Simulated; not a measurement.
**CAgOS, charge +1: a pair, distance and slip**

Aim: map the energy of CAgOS, charge +1 over two coordinates, and find its wells, ridges and stiffness.

Computed with an electronic-structure code. Level: RKS CAM-B3LYP-D4/def2-SVPD.

### 1 Starting geometry

4 atoms, charge 1, spin multiplicity 1.

Atoms are counted from 1 here; the program's logs count them from 0.

Bond lengths: Ag1–O2 2.224 Å, O2–C3 1.193 Å, C3–S4 1.550 Å. Angles: Ag1–O2–C3 171.1°, O2–C3–S4 179.1°.

As a file:

```
Ag   -1.3666   -0.7984   -2.1193
O    -0.3141   -0.1571   -0.2686
C     0.3919    0.2277    0.6134
S     1.2888    0.7276    1.7744
```

### 2 Geometry optimisation

input.yaml

```yaml
crystal:
  periodic: [false, false, false]
  atoms:
    - { symbol: Ag, position_ang: [-1.366611, -0.798355, -2.119261] }
    - { symbol: O, position_ang: [-0.314093, -0.157079, -0.268559] }
    - { symbol: C, position_ang: [0.391946, 0.227747, 0.613396] }
    - { symbol: S, position_ang: [1.288759, 0.727588, 1.774423] }
total_charge: 1
basis:
  gaussian: { orbitals: def2-SVPD }
hamiltonian:
  xc: { name: CAM-B3LYP }
  dispersion: d4
output:
  forces: true
relax:
  f_tol: 0.003
  max_steps: 120
```

On the command line:

```sh
> dft run input.yaml --threads 1 --pin off --max-ram 2560MiB --backend cpu --events-out ev --progress --plain --runs-dir out
```

What it wrote, cut to the lines that bear on the results:

```text
Warning: RAYON_NUM_THREADS=1 ignored (pool sized by the plan → 1); use --threads N
[...]
Functional definition: CAM-B3LYP
[...]
1110 factors; integrals over basis functions are off by at most 2.2e-4 eV
345 factors; integrals over basis functions are off by at most 7.1e-6 eV
[...]
mean field -17903.78306139 eV, -657.9518918862 hartree, gradient 3.7e-5 eV, S^2 0.000000; 0 other end points of the search recorded, 0 dependent functions left out
[...]
reference -17903.78319278 eV, -657.9518967146 hartree; 24, 24 occupied and 80, 80 virtual orbitals, 1110 factors
relax step   1: F+E_penalty+E_count = -17903.86316104 eV  Δ(F+E_penalty+E_count) = +0.000e0 eV  max|allowed force component| = 1.154e0 eV/Å  Δτ_max = 0.0000 Å  (32 SCF iters, accepted)
[...]
relax step   6: F+E_penalty+E_count = -17903.88575966 eV  Δ(F+E_penalty+E_count) = -3.829e-5 eV  max|allowed force component| = 1.306e-2 eV/Å  Δτ_max = 0.0038 Å  (38 SCF iters, accepted)
[...]
relax step   7: F+E_penalty+E_count = -17903.88576991 eV  Δ(F+E_penalty+E_count) = -1.025e-5 eV  max|allowed force component| = 1.028e-3 eV/Å  Δτ_max = 0.0028 Å  (28 SCF iters, accepted)
1110 factors; integrals over basis functions are off by at most 2.0e-4 eV
345 factors; integrals over basis functions are off by at most 6.2e-6 eV
[...]
mean field -17903.80529843 eV, -657.9527090822 hartree, gradient 1.6e-5 eV, S^2 0.000000; 1 other end points of the search recorded, 0 dependent functions left out
[...]
reference -17903.80542986 eV, -657.9527139120 hartree; 24, 24 occupied and 80, 80 virtual orbitals, 1110 factors
Total energy: -17903.88590134 eV, -657.9556711846 hartree
Atom 0 at    -1.416877    -0.813896    -2.078449 Å, force    -0.000149    -0.000056     0.000076 eV/Å
Atom 1 at    -0.223914    -0.128281    -0.324951 Å, force     0.000030    -0.000125    -0.000816 eV/Å
Atom 2 at     0.408385     0.234574     0.599315 Å, force     0.000312     0.000335     0.001028 eV/Å
Atom 3 at     1.232407     0.707504     1.804085 Å, force    -0.000193    -0.000154    -0.000288 eV/Å
Dipole moment:    -0.265252    -0.152458    -0.390010 e Å
```

Run time: 38 s. Hardware: 1 thread of Arm Neoverse V2, shared host; peak memory 0.26 GiB.

Energy and force along the way:

| step | energy from step 1 (eV) | largest force component (eV/Å) |
| --- | --- | --- |
| 1 | 0.0000 | 1.1541 |
| 2 | -0.0195 | 0.2833 |
| 3 | -0.0210 | 0.1022 |
| 4 | -0.0224 | 0.0088 |
| 5 | -0.0226 | 0.0414 |
| 6 | -0.0226 | 0.0131 |
| 7 | -0.0226 | 0.0010 |

Bonds that changed most:

```csv
bond,before (Å),after (Å),change (Å)
O2–C3,1.193,1.177,-0.016
C3–S4,1.550,1.534,-0.016
Ag1–O2,2.224,2.229,+0.005
```

### 3 Reference: COS by itself

input.yaml

```yaml
crystal:
  periodic: [false, false, false]
  atoms:
    - { symbol: O, position_ang: [-0.223914, -0.128281, -0.324951] }
    - { symbol: C, position_ang: [0.408385, 0.234574, 0.599315] }
    - { symbol: S, position_ang: [1.232407, 0.707504, 1.804085] }
basis:
  gaussian: { orbitals: def2-SVPD }
hamiltonian:
  xc: { name: CAM-B3LYP }
  dispersion: d4
output:
  forces: true
```

On the command line:

```sh
> dft run input.yaml --threads 1 --pin off --max-ram 2560MiB --backend cpu --events-out ev --progress --plain --runs-dir out
```

What it wrote, cut to the lines that bear on the results:

```text
Warning: RAYON_NUM_THREADS=1 ignored (pool sized by the plan → 1); use --threads N
[...]
Functional definition: CAM-B3LYP
[...]
629 factors; their error is unknown
212 factors; integrals over basis functions are off by at most 3.8e-5 eV
[...]
mean field -13913.21014910 eV, -511.3010422668 hartree, gradient 8.3e-6 eV, S^2 0.000000; 0 other end points of the search recorded, 0 dependent functions left out
[...]
reference -13913.21025622 eV, -511.3010462036 hartree; 15, 15 occupied and 55, 55 virtual orbitals, 629 factors
Total energy: -13913.24955405 eV, -511.3024903720 hartree
Atom 0 at    -0.223914    -0.128281    -0.324951 Å, force     1.149164     0.659346     1.679207 eV/Å
Atom 1 at     0.408385     0.234574     0.599315 Å, force    -1.966156    -1.128149    -2.873249 eV/Å
Atom 2 at     1.232407     0.707504     1.804085 Å, force     0.816993     0.468803     1.194041 eV/Å
Dipole moment:     0.120907     0.069385     0.176741 e Å
```

Wall time 1.3 s (1 thread of Arm Neoverse V2, shared host); peak memory 0.12 GiB.

### 4 Reference: Ag+ by itself

input.yaml

```yaml
crystal:
  periodic: [false, false, false]
  atoms:
    - { symbol: Ag, position_ang: [-1.416877, -0.813896, -2.078449] }
total_charge: 1
basis:
  gaussian: { orbitals: def2-SVPD }
hamiltonian:
  xc: { name: CAM-B3LYP }
```

On the command line:

```sh
> dft run input.yaml --threads 1 --pin off --max-ram 2560MiB --backend cpu --events-out ev --progress --plain --runs-dir out
```

What it wrote:

```text
Warning: RAYON_NUM_THREADS=1 ignored (pool sized by the plan → 1); use --threads N
Engine: dft, aarch64-unknown-linux-gnu
Functional definition: CAM-B3LYP
  parameter alpha = 0.19
  parameter beta = 0.46
  parameter omega = 0.33/bohr
  parameter ac = 0.81
  exchange = (1 - alpha - beta)*b88_x + beta*b88_x_sr(omega) + alpha*exact_x + beta*exact_x_lr(omega)
  correlation = (1 - ac)*vwn5_c + ac*lyp_c
327 factors; their error is unknown
69 factors; integrals over basis functions are off by at most 5.6e-5 eV
mean field evaluation 1: about -3983.5872 eV, gradient 5.0e1 eV
mean field evaluation 2: about -3984.1294 eV, gradient 5.6e1 eV
mean field evaluation 4: about -3989.5409 eV, gradient 3.2e-1 eV
mean field evaluation 8: about -3989.6215 eV, gradient 7.3e-5 eV
mean field -3989.62145034 eV, -146.6158840373 hartree, gradient 7.3e-5 eV, S^2 0.000000; 0 other end points of the search recorded, 0 dependent functions left out
reference -3989.62150220 eV, -146.6158859431 hartree; 9, 9 occupied and 25, 25 virtual orbitals, 327 factors
Total energy: -3989.62150220 eV, -146.6158859431 hartree
```

Wall time 0.47 s (1 thread of Arm Neoverse V2, shared host); peak memory 0.072 GiB.

### 5 The grid

First coordinate, separation of O2 and Ag1 along their line in the relaxed pair: 9 values from 1.872 to 4.472 Å. Second coordinate, sideways slip of Ag1: 9 values from −1.500 Å.

Nothing else is relaxed (both partners rigid). Energies count from the ion and the molecule far apart, frozen as in the relaxed pair, each in its own basis (no counterpoise correction). Points are written as (first, second).

Of the runs on the grid, 3 are shown in the steps below; the others differ only in the two coordinates.

### 6 Point (4.029 Å, 1.500 Å)

input.yaml

```yaml
crystal:
  periodic: [false, false, false]
  atoms:
    - { symbol: Ag, position_ang: [-1.255071, -0.985088, -4.409732] }
    - { symbol: O, position_ang: [-0.223914, -0.128281, -0.324951] }
    - { symbol: C, position_ang: [0.408385, 0.234574, 0.599315] }
    - { symbol: S, position_ang: [1.232407, 0.707504, 1.804085] }
total_charge: 1
basis:
  gaussian: { orbitals: def2-SVPD }
hamiltonian:
  xc: { name: CAM-B3LYP }
  dispersion: d4
output:
  forces: true
```

On the command line:

```sh
> dft run input.yaml --threads 1 --pin off --max-ram 2560MiB --backend cpu --events-out ev --progress --plain --runs-dir out
```

What it wrote, cut to the lines that bear on the results:

```text
Warning: RAYON_NUM_THREADS=1 ignored (pool sized by the plan → 1); use --threads N
[...]
Functional definition: CAM-B3LYP
[...]
1004 factors; integrals over basis functions are off by at most 6.7e-4 eV
292 factors; integrals over basis functions are off by at most 4.0e-5 eV
[...]
mean field -17903.03208214 eV, -657.9242939078 hartree, gradient 2.6e-5 eV, S^2 0.000000; 0 other end points of the search recorded, 0 dependent functions left out
[...]
reference -17903.03221456 eV, -657.9242987741 hartree; 24, 24 occupied and 80, 80 virtual orbitals, 1004 factors
Total energy: -17903.08253961 eV, -657.9261481854 hartree
Atom 0 at    -1.255071    -0.985088    -4.409732 Å, force     0.022204     0.022261     0.125023 eV/Å
Atom 1 at    -0.223914    -0.128281    -0.324951 Å, force     0.716602     0.396248     0.902357 eV/Å
Atom 2 at     0.408385     0.234574     0.599315 Å, force    -1.279598    -0.729460    -1.824091 eV/Å
Atom 3 at     1.232407     0.707504     1.804085 Å, force     0.540792     0.310951     0.796710 eV/Å
Dipole moment:    -0.528589    -0.400771    -1.720072 e Å
```

Run time: 4.3 s. Hardware: 1 thread of Arm Neoverse V2, shared host; peak memory 0.22 GiB.

On the map this point reads −0.21 eV.

### 7 The run at (2.246 Å, 0.000 Å)

input.yaml: that of step 6 with these lines changed.

```diff
@@ -3,3 +3,3 @@
   atoms:
-    - { symbol: Ag, position_ang: [-1.255071, -0.985088, -4.409732] }
+    - { symbol: Ag, position_ang: [-1.42603, -0.819156, -2.091904] }
     - { symbol: O, position_ang: [-0.223914, -0.128281, -0.324951] }
```

On the command line:

```sh
> dft run input.yaml --threads 1 --pin off --max-ram 2560MiB --backend cpu --events-out ev --progress --plain --runs-dir out
```

What it wrote, cut to the lines that bear on the results:

```text
Warning: RAYON_NUM_THREADS=1 ignored (pool sized by the plan → 1); use --threads N
[...]
Functional definition: CAM-B3LYP
[...]
1004 factors; integrals over basis functions are off by at most 6.6e-4 eV
289 factors; integrals over basis functions are off by at most 3.2e-5 eV
[...]
mean field -17903.80447944 eV, -657.9526789848 hartree, gradient 3.3e-5 eV, S^2 0.000000; 0 other end points of the search recorded, 0 dependent functions left out
[...]
reference -17903.80461078 eV, -657.9526838114 hartree; 24, 24 occupied and 80, 80 virtual orbitals, 1004 factors
Total energy: -17903.88525735 eV, -657.9556475182 hartree
Atom 0 at    -1.426030    -0.819156    -2.091904 Å, force     0.039194     0.022554     0.057897 eV/Å
Atom 1 at    -0.223914    -0.128281    -0.324951 Å, force    -0.026110    -0.015161    -0.039334 eV/Å
Atom 2 at     0.408385     0.234574     0.599315 Å, force    -0.021049    -0.011919    -0.030195 eV/Å
Atom 3 at     1.232407     0.707504     1.804085 Å, force     0.007964     0.004525     0.011631 eV/Å
Dipole moment:    -0.272893    -0.156848    -0.401223 e Å
```

It took 4.3 s on 1 thread of Arm Neoverse V2, shared host; peak memory 0.23 GiB.

Energy on the map's scale: −1.01 eV.

### 8 Point (4.029 Å, −0.375 Å)

input.yaml: that of step 7 with these lines changed.

```diff
@@ -3,3 +3,3 @@
   atoms:
-    - { symbol: Ag, position_ang: [-1.42603, -0.819156, -2.091904] }
+    - { symbol: Ag, position_ang: [-2.661655, -1.463242, -3.265829] }
     - { symbol: O, position_ang: [-0.223914, -0.128281, -0.324951] }
```

On the command line:

```sh
> dft run input.yaml --threads 1 --pin off --max-ram 2560MiB --backend cpu --events-out ev --progress --plain --runs-dir out
```

What it wrote, cut to the lines that bear on the results:

```text
Warning: RAYON_NUM_THREADS=1 ignored (pool sized by the plan → 1); use --threads N
[...]
Functional definition: CAM-B3LYP
[...]
1004 factors; integrals over basis functions are off by at most 6.7e-4 eV
292 factors; integrals over basis functions are off by at most 3.5e-5 eV
[...]
mean field -17903.07300790 eV, -657.9257979017 hartree, gradient 1.9e-5 eV, S^2 0.000000; 0 other end points of the search recorded, 0 dependent functions left out
[...]
reference -17903.07313819 eV, -657.9258026895 hartree; 24, 24 occupied and 80, 80 virtual orbitals, 1004 factors
Total energy: -17903.12667045 eV, -657.9277699639 hartree
Atom 0 at    -2.661655    -1.463242    -3.265829 Å, force     0.101564     0.055190     0.118360 eV/Å
Atom 1 at    -0.223914    -0.128281    -0.324951 Å, force     0.567108     0.329702     0.870987 eV/Å
Atom 2 at     0.408385     0.234574     0.599315 Å, force    -1.176590    -0.676028    -1.728773 eV/Å
Atom 3 at     1.232407     0.707504     1.804085 Å, force     0.507919     0.291136     0.739426 eV/Å
Dipole moment:    -1.027274    -0.566239    -1.275079 e Å
```

Run time: 4.3 s. Hardware: 1 thread of Arm Neoverse V2, shared host; peak memory 0.22 GiB.

That is −0.26 eV from the zero.

### 9 All points together

81 points were computed. Energies in eV, from the ion and the molecule far apart, frozen as in the relaxed pair, each in its own basis (no counterpoise correction):

```tsv
sideways slip of Ag1 (Å) ↓, separation of O2 and Ag1 along their line in the relaxed pair (Å) →	1.872	2.014	2.246	2.531	2.857	3.219	3.610	4.029	4.472
1.500	−0.93	−0.87	−0.75	−0.60	−0.46	−0.35	−0.27	−0.21	−0.17
1.125	−0.98	−0.98	−0.88	−0.71	−0.54	−0.40	−0.30	−0.23	−0.18
0.750	−0.84	−0.99	−0.97	−0.81	−0.61	−0.44	−0.33	−0.25	−0.19
0.375	−0.57	−0.91	−1.01	−0.86	−0.65	−0.47	−0.34	−0.26	−0.20
0.000	−0.42	−0.85	−1.01	−0.88	−0.67	−0.48	−0.35	−0.26	−0.20
−0.375	−0.57	−0.91	−1.01	−0.86	−0.65	−0.47	−0.34	−0.26	−0.20
−0.750	−0.84	−0.99	−0.97	−0.81	−0.61	−0.44	−0.33	−0.25	−0.19
−1.125	−0.99	−0.98	−0.89	−0.71	−0.54	−0.40	−0.30	−0.23	−0.18
−1.500	−0.93	−0.87	−0.75	−0.60	−0.46	−0.35	−0.27	−0.21	−0.17
```

The largest force on an atom (eV/Å) at each point:

| sideways slip of Ag1 (Å) ↓, separation of O2 and Ag1 along their line in the relaxed pair (Å) → | 1.872 | 2.014 | 2.246 | 2.531 | 2.857 | 3.219 | 3.610 | 4.029 | 4.472 |
| --- | --- | --- | --- | --- | --- | --- | --- | --- | --- |
| 1.500 | 0.60 | 0.64 | 0.73 | 1.15 | 1.53 | 1.86 | 2.12 | 2.34 | 2.53 |
| 1.125 | 0.37 | 0.37 | 0.65 | 0.92 | 1.36 | 1.74 | 2.04 | 2.28 | 2.48 |
| 0.750 | 1.82 | 0.47 | 0.44 | 0.76 | 1.24 | 1.64 | 1.97 | 2.23 | 2.44 |
| 0.375 | 3.72 | 1.40 | 0.19 | 0.68 | 1.17 | 1.59 | 1.92 | 2.20 | 2.42 |
| 0.000 | 4.64 | 1.83 | 0.07 | 0.67 | 1.15 | 1.57 | 1.91 | 2.19 | 2.41 |
| −0.375 | 3.72 | 1.39 | 0.19 | 0.68 | 1.17 | 1.59 | 1.92 | 2.20 | 2.42 |
| −0.750 | 1.82 | 0.47 | 0.44 | 0.76 | 1.24 | 1.64 | 1.97 | 2.23 | 2.44 |
| −1.125 | 0.37 | 0.37 | 0.65 | 0.93 | 1.37 | 1.74 | 2.04 | 2.28 | 2.48 |
| −1.500 | 0.59 | 0.64 | 0.73 | 1.15 | 1.53 | 1.86 | 2.12 | 2.34 | 2.53 |

### 10 Summary of results

| quantity | value |
| --- | --- |
| lowest point | (2.246 Å, 0.000 Å), −1.01 eV |
| highest computed point | (4.472 Å, 1.500 Å), 0.85 eV above the lowest |
| largest force on an atom (eV/Å) | 0.07 at (2.246 Å, 0.000 Å) to 4.64 at (1.872 Å, 0.000 Å); 0.07 at the lowest point |
| time for the whole task | 6.7 min on 1 thread, shared host |

The lowest computed point is at (2.246 Å, 0.000 Å), −1.01 eV from the ion and the molecule far apart, frozen as in the relaxed pair, each in its own basis (no counterpoise correction). The highest computed point, (4.472 Å, 1.500 Å), lies 0.85 eV above the lowest. Without a counterpoise correction the wells come out somewhat too deep.
